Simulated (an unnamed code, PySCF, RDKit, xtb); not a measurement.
# InH5O4: which of the isomers drawn lies lowest?, part 2 of 2

Which of a sample of isomers of InH5O4 is the most stable in the gas at 298.15 K, and what are its properties? The sample is small against all isomers, and the most stable one of this formula need not be in it.

xtb, the unnamed code and PySCF; isolated molecules.

## 12. Density, orbitals and dipole (PBE0/def2-SVPD)

input.yaml

```yaml
basis:
  gaussian:
    orbitals: def2-SVPD
crystal:
  periodic: [false, false, false]
  atoms:
    - {symbol: In, position_ang: [-1.269203, -0.808639, 1.344840]}
    - {symbol: O, position_ang: [0.480808, -1.764949, 1.214264]}
    - {symbol: O, position_ang: [-2.895422, -2.044800, 1.233114]}
    - {symbol: O, position_ang: [-1.419132, 1.066618, 2.001483]}
    - {symbol: O, position_ang: [-1.892858, -1.021293, -0.882791]}
    - {symbol: H, position_ang: [1.210661, -1.226448, 1.540024]}
    - {symbol: H, position_ang: [-2.803110, -2.878595, 1.705852]}
    - {symbol: H, position_ang: [-2.343389, 1.330146, 2.078745]}
    - {symbol: H, position_ang: [-1.224506, -1.530102, -1.360090]}
    - {symbol: H, position_ang: [-2.518434, -1.684906, -0.491330]}
total_charge: 0
hamiltonian:
  xc: pbe0
output: {forces: true, orbitals: {seedname: orbitals}}
```

Launch:

```sh
$ dft run input.yaml --threads 2 --pin off --max-ram 5220MiB --events-out events.jsonl --progress --plain --runs-dir runs
```

The log of the run, shortened:

```text
Warning: RAYON_NUM_THREADS=2 ignored (pool sized by the plan → 2); use --threads N
Functional definition: PBE0
  name "PBE0"
[...]
1475 factors; their error is unknown
[...]
mean field -13430.81811345 eV, -493.5734619337 hartree, gradient 3.5e-5 eV, S^2 0.000000; 0 other end points of the search recorded, 0 dependent functions left out
[...]
reference -13430.81815870 eV, -493.5734635966 hartree; 29, 29 occupied and 135, 135 virtual orbitals, 1475 factors
Total energy: -13430.81815870 eV, -493.5734635966 hartree
Atom 0 at    -1.269203    -0.808639     1.344840 Å, force    -0.044282     0.024300    -0.051534 eV/Å
Atom 1 at     0.480808    -1.764949     1.214264 Å, force     0.232508     0.050175     0.061398 eV/Å
Atom 2 at    -2.895422    -2.044800     1.233114 Å, force    -0.035946    -0.186586     0.170799 eV/Å
Atom 3 at    -1.419132     1.066618     2.001483 Å, force    -0.161600     0.111653     0.049261 eV/Å
Atom 4 at    -1.892858    -1.021293    -0.882791 Å, force     0.027750    -0.215462     0.009904 eV/Å
Atom 5 at     1.210661    -1.226448     1.540024 Å, force     0.009271    -0.116621    -0.043422 eV/Å
Atom 6 at    -2.803110    -2.878595     1.705852 Å, force    -0.090389     0.071648    -0.069987 eV/Å
Atom 7 at    -2.343389     1.330146     2.078745 Å, force     0.095395     0.063602     0.026419 eV/Å
Atom 8 at    -1.224506    -1.530102    -1.360090 Å, force    -0.056186     0.096899    -0.018990 eV/Å
Atom 9 at    -2.518434    -1.684906    -0.491330 Å, force     0.023478     0.100390    -0.133849 eV/Å
Dipole moment:    -0.044814    -0.259969    -0.162442 e Å
```

Run time: 5.1 s. Hardware: 2 threads of Arm Neoverse V2, shared host.

## 13. Frequencies after a tight-binding relaxation (GFN2-xTB)

start.xyz

```xyz
10
c852b
In    -1.269203    -0.808639     1.344840
O      0.480808    -1.764949     1.214264
O     -2.895422    -2.044800     1.233114
O     -1.419132     1.066618     2.001483
O     -1.892858    -1.021293    -0.882791
H      1.210661    -1.226448     1.540024
H     -2.803110    -2.878595     1.705852
H     -2.343389     1.330146     2.078745
H     -1.224506    -1.530102    -1.360090
H     -2.518434    -1.684906    -0.491330
```

Launch:

```sh
$ xtb start.xyz --gfn 2 --ohess tight
```

The log of the run, shortened:

```text
* xtb version 6.7.1
[...]
          :  # basis functions                  31          :
[...]
          :  # electrons                        32          :
[...]
          :  Hamiltonian                  GFN2-xTB          :
[...]
          :  net charge                          0          :
          :  unpaired electrons                  0          :
[...]
   *** convergence criteria satisfied after 12 iterations ***
[...]
   *** GEOMETRY OPTIMIZATION CONVERGED AFTER 36 ITERATIONS ***
[...]
   *** convergence criteria satisfied after 3 iterations ***
[...]
         ::                     SUMMARY                     ::
         :::::::::::::::::::::::::::::::::::::::::::::::::::::
         :: total energy             -20.065007212569 Eh    ::
         :: gradient norm              0.000260688861 Eh/a0 ::
         :: HOMO-LUMO gap              4.106367578715 eV    ::
         ::.................................................::
         :: SCC energy               -20.158249794511 Eh    ::
         :: -> isotropic ES            0.132954252483 Eh    ::
         :: -> anisotropic ES         -0.006312455833 Eh    ::
         :: -> anisotropic XC         -0.002124517740 Eh    ::
         :: -> dispersion             -0.004404559096 Eh    ::
         :: repulsion energy           0.093242581942 Eh    ::
         :: add. restraining           0.000000000000 Eh    ::
         :: total charge               0.000000000000 e     ::
         :::::::::::::::::::::::::::::::::::::::::::::::::::::
[...]
        16        2.0000           -0.4399518             -11.9717 (HOMO)
        17                         -0.2890455              -7.8653 (LUMO)
[...]
molecular dipole:
                 x           y           z       tot (Debye)
 q only:       -0.384      -0.292      -0.576
   full:       -0.458      -0.371      -0.357       1.752
molecular quadrupole (traceless):
[...]
          | TOTAL ENERGY              -20.065007212570 Eh   |
          | TOTAL ENTHALPY            -19.994962398584 Eh   |
          | TOTAL FREE ENERGY         -20.042100539864 Eh   |
          | GRADIENT NORM               0.000260697073 Eh/α |
[...]
```

## 14. Electronic excitations (TD-CAM-B3LYP/def2-SVPD)

An in-house driver calls PySCF's response routines at TD-CAM-B3LYP/def2-SVPD; it has no typed input.

The log of the run:

```text
coarse grid: 41168 points
cycle   1  E = -492.9635305257  dE = -2.102e+01  |g| = 1.979e+00  |ddm| = 1.557e+01
cycle   2  E = -493.2947588787  dE = -3.312e-01  |g| = 1.692e+00  |ddm| = 9.856e+00
cycle   3  E = -493.7656146760  dE = -4.709e-01  |g| = 2.880e-01  |ddm| = 2.795e+00
cycle   4  E = -493.7791300829  dE = -1.352e-02  |g| = 1.082e-01  |ddm| = 3.674e-01
cycle   5  E = -493.7814374386  dE = -2.307e-03  |g| = 1.536e-02  |ddm| = 1.493e-01
cycle   6  E = -493.7814833628  dE = -4.592e-05  |g| = 8.064e-03  |ddm| = 2.001e-02
cycle   7  E = -493.7814987345  dE = -1.537e-05  |g| = 1.381e-03  |ddm| = 1.099e-02
cycle   8  E = -493.7814993206  dE = -5.861e-07  |g| = 9.757e-04  |ddm| = 3.411e-03
final grid: 85736 points
cycle   9  E = -493.7815201737  dE =  1.677e-07  |g| = 1.570e-03  |ddm| = 2.635e-03
cycle  10  E = -493.7815194266  dE =  7.471e-07  |g| = 2.550e-03  |ddm| = 3.433e-03
cycle  11  E = -493.7815206394  dE = -1.213e-06  |g| = 4.897e-05  |ddm| = 2.077e-03
cycle  12  E = -493.7815206399  dE = -5.391e-10  |g| = 2.769e-05  |ddm| = 6.917e-05
converged SCF energy = -493.7815206399

Static polarisability (au): isotropic 54.455, principal 49.030 55.494 58.842

Singlet excitations
state   eV       nm        f      main configurations
  1   5.5086    225.1   0.00137   H->L 0.85
  2   5.7752    214.7   0.04275   H-1->L 0.73, H-2->L 0.09
  3   5.9346    208.9   0.08244   H-2->L 0.73, H-1->L 0.08
  4   6.5319    189.8   0.14732   H-3->L 0.75
  5   6.6062    187.7   0.12096   H-4->L 0.81
  6   7.4060    167.4   0.01859   H-5->L 0.73
  7   7.8795    157.4   0.01254   H-2->L+1 0.33, H-1->L+1 0.27, H->L+1 0.13
  8   7.9449    156.1   0.04195   H->L+1 0.22, H-1->L+1 0.19, H->L+2 0.18

Triplet excitations (Tamm-Dancoff, eV): 5.0652 5.2301 5.3598
```

The roots found:

| excited state | energy (eV) | strength |
| --- | --- | --- |
| 1 | 5.509 | 0.0014 |
| 2 | 5.775 | 0.0428 |
| 3 | 5.935 | 0.0824 |
| 4 | 6.532 | 0.1473 |
| 5 | 6.606 | 0.1210 |
| 6 | 7.406 | 0.0186 |
| 7 | 7.880 | 0.0125 |
| 8 | 7.945 | 0.0420 |

## 15. The cation at the same geometry (PBE0/def2-SVPD)

Changes to input.yaml since step 12:

```diff
@@ -1,4 +1,3 @@
 basis:
-  gaussian:
-    orbitals: def2-SVPD
+  gaussian: {orbitals: def2-SVPD}
 crystal:
@@ -16,5 +15,4 @@
     - {symbol: H, position_ang: [-2.518434, -1.684906, -0.491330]}
-total_charge: 0
-hamiltonian:
-  xc: pbe0
-output: {forces: true, orbitals: {seedname: orbitals}}
+total_charge: 1
+magnetization: {spin_polarized: true, initial_magnetization: 1}
+hamiltonian: {xc: pbe0}
```

Launch:

```sh
$ dft run input.yaml --threads 2 --pin off --max-ram 5220MiB --events-out events.jsonl --progress --plain --runs-dir runs
```

The log of the run:

```text
Warning: RAYON_NUM_THREADS=2 ignored (pool sized by the plan → 2); use --threads N
[... 2 set-up lines as earlier in the session ...]
  parameter a = 0.25
  parameter kappa = 0.804
  parameter beta = 0.06672455060314922
  exchange = (1 - a)*pbe_x(kappa = kappa, mu = beta*pi^2/3) + a*exact_x
  correlation = pbe_c(beta = beta)
1475 factors; their error is unknown
mean field evaluation 1: about -13395.7848 eV, gradient 8.2e1 eV
mean field evaluation 2: about -13292.0684 eV, gradient 1.6e2 eV
mean field evaluation 4: about -13413.2192 eV, gradient 3.9e1 eV
mean field evaluation 8: about -13420.1932 eV, gradient 2.4e0 eV
mean field evaluation 16: about -13420.2338 eV, gradient 1.2e-1 eV
mean field evaluation 32: about -13420.3230 eV, gradient 4.9e-5 eV
mean field -13420.32296911 eV, -493.1877724931 hartree, gradient 5.5e-6 eV, S^2 0.766329; 6 other end points of the search recorded, 0 dependent functions left out
reference -13420.32301684 eV, -493.1877742472 hartree; 29, 28 occupied and 135, 136 virtual orbitals, 1475 factors
Total energy: -13420.32301684 eV, -493.1877742472 hartree
```

Wall time 19 s (2 threads of Arm Neoverse V2, shared host); peak memory 0.6 GiB.

Difference from the parent: 10.50 eV.

## 16. The anion at the same geometry (PBE0/def2-SVPD)

input.yaml

```yaml
crystal:
  periodic: [false, false, false]
  atoms:
    - symbol: In
      position_ang: [-1.269203, -0.808639, 1.344840]
    - symbol: O
      position_ang: [0.480808, -1.764949, 1.214264]
    - symbol: O
      position_ang: [-2.895422, -2.044800, 1.233114]
    - symbol: O
      position_ang: [-1.419132, 1.066618, 2.001483]
    - symbol: O
      position_ang: [-1.892858, -1.021293, -0.882791]
    - symbol: H
      position_ang: [1.210661, -1.226448, 1.540024]
    - symbol: H
      position_ang: [-2.803110, -2.878595, 1.705852]
    - symbol: H
      position_ang: [-2.343389, 1.330146, 2.078745]
    - symbol: H
      position_ang: [-1.224506, -1.530102, -1.360090]
    - symbol: H
      position_ang: [-2.518434, -1.684906, -0.491330]
basis:
  gaussian: {orbitals: def2-SVPD}
total_charge: -1
magnetization: {spin_polarized: true, initial_magnetization: 1}
hamiltonian: {xc: {name: PBE0}}
scf: {lower_state_search: "off"}
```

Launch:

```sh
$ dft run input.yaml --threads 2 --pin off --max-ram 5220MiB --events-out events.jsonl --progress --plain --runs-dir runs
```

The log of the run, shortened:

```text
Warning: RAYON_NUM_THREADS=2 ignored (pool sized by the plan → 2); use --threads N
[... 2 set-up lines as earlier in the session ...]
[...]
1475 factors; their error is unknown
[...]
mean field -13431.04061035 eV, -493.5816385442 hartree, gradient 5.4e-6 eV, S^2 0.751166; 0 other end points of the search recorded, 0 dependent functions left out
reference -13431.04065653 eV, -493.5816402411 hartree; 30, 29 occupied and 134, 135 virtual orbitals, 1475 factors
Total energy: -13431.04065653 eV, -493.5816402411 hartree
Checks for a lower state left out: stability, starts, cluster_reference, orbital_swaps, neighbouring_geometries, increment
```

Run time: 5.1 s. Hardware: 2 threads of Arm Neoverse V2, shared host; peak memory 0.5 GiB.

Parent less the species with the added electron: 0.22 eV.

## 17. The triplet at the same geometry (PBE0/def2-SVPD)

Changes to input.yaml since step 16:

```diff
@@ -25,5 +25,3 @@
   gaussian: {orbitals: def2-SVPD}
-total_charge: -1
-magnetization: {spin_polarized: true, initial_magnetization: 1}
 hamiltonian: {xc: {name: PBE0}}
-scf: {lower_state_search: "off"}
+magnetization: {spin_polarized: true, initial_magnetization: 2}
```

Launch:

```sh
$ dft run input.yaml --threads 2 --pin off --max-ram 5220MiB --events-out events.jsonl --progress --plain --runs-dir runs
```

The log of the run, shortened:

```text
Warning: RAYON_NUM_THREADS=2 ignored (pool sized by the plan → 2); use --threads N
[... 7 set-up lines as earlier in the session ...]
1475 factors; their error is unknown
mean field evaluation 1: about -13410.8705 eV, gradient 6.3e1 eV
mean field evaluation 2: about -13344.7564 eV, gradient 1.3e2 eV
mean field evaluation 4: about -13421.9809 eV, gradient 2.9e1 eV
mean field evaluation 8: about -13425.7160 eV, gradient 9.4e-1 eV
mean field evaluation 16: about -13425.7277 eV, gradient 1.1e-1 eV
mean field evaluation 32: about -13425.8206 eV, gradient 4.2e-4 eV
mean field evaluation 64: about -13424.9823 eV, gradient 1.1e1 eV
mean field -13425.82055430 eV, -493.3898050225 hartree, gradient 9.5e-6 eV, S^2 2.012347; 6 other end points of the search recorded, 0 dependent functions left out
reference -13425.82061613 eV, -493.3898072947 hartree; 30, 28 occupied and 134, 136 virtual orbitals, 1475 factors
Total energy: -13425.82061613 eV, -493.3898072947 hartree
```

It took 29 s on 2 threads of Arm Neoverse V2, shared host; peak memory 0.84 GiB.

It lies 5.00 eV above the singlet.

## 18. Outcome

What follows sums up all 2 parts.

| quantity | value |
| --- | --- |
| lowest structure found | [OH][In]([OH])([OH])[OH2] ‡, singlet, C1 |
| funnel | 2 starts, 1 minima at GFN2-xTB, 2 screening runs, 2 relaxed, 1 ranked |
| harmonic wavenumbers, lowest and highest (PBE0-D4/def2-SVP) | 68 and 3913 cm⁻¹ |
| rotational constants, same geometry | 0.1016, 0.08349, 0.06854 cm⁻¹ |
| dipole moment (PBE0/def2-SVPD) | 1.49 D |
| HOMO energy (PBE0/def2-SVPD) | -8.49 eV |
| LUMO energy (PBE0/def2-SVPD) | -1.69 eV |
| HOMO–LUMO gap (PBE0/def2-SVPD) | 6.80 eV |
| lowest excitation (TD-CAM-B3LYP/def2-SVPD) | 5.51 eV (f = 0.001) |
| strongest of the states computed, same level | 6.53 eV (f = 0.147) |
| lowest triplet excitation, same level, Tamm-Dancoff | 5.07 eV |
| vertical ionisation energy | 10.50 eV |
| vertical electron affinity | 0.22 eV |
| vertical triplet less singlet | +5.00 eV |

What this shows: `[OH][In]([OH])([OH])[OH2]` ‡ comes out lowest. Spin-orbit coupling, which matters for elements this heavy, is left out. Lowest found is not proven lowest: the search is finite, and each finalist counts with one conformer. Only 1 drawn pattern was tried, so whole families of isomers are missing, and the result ranks this sample alone.

‡ marks the bonded skeleton alone, with all bonds drawn single: no Lewis structure was assigned that passes a check against the bond lengths.
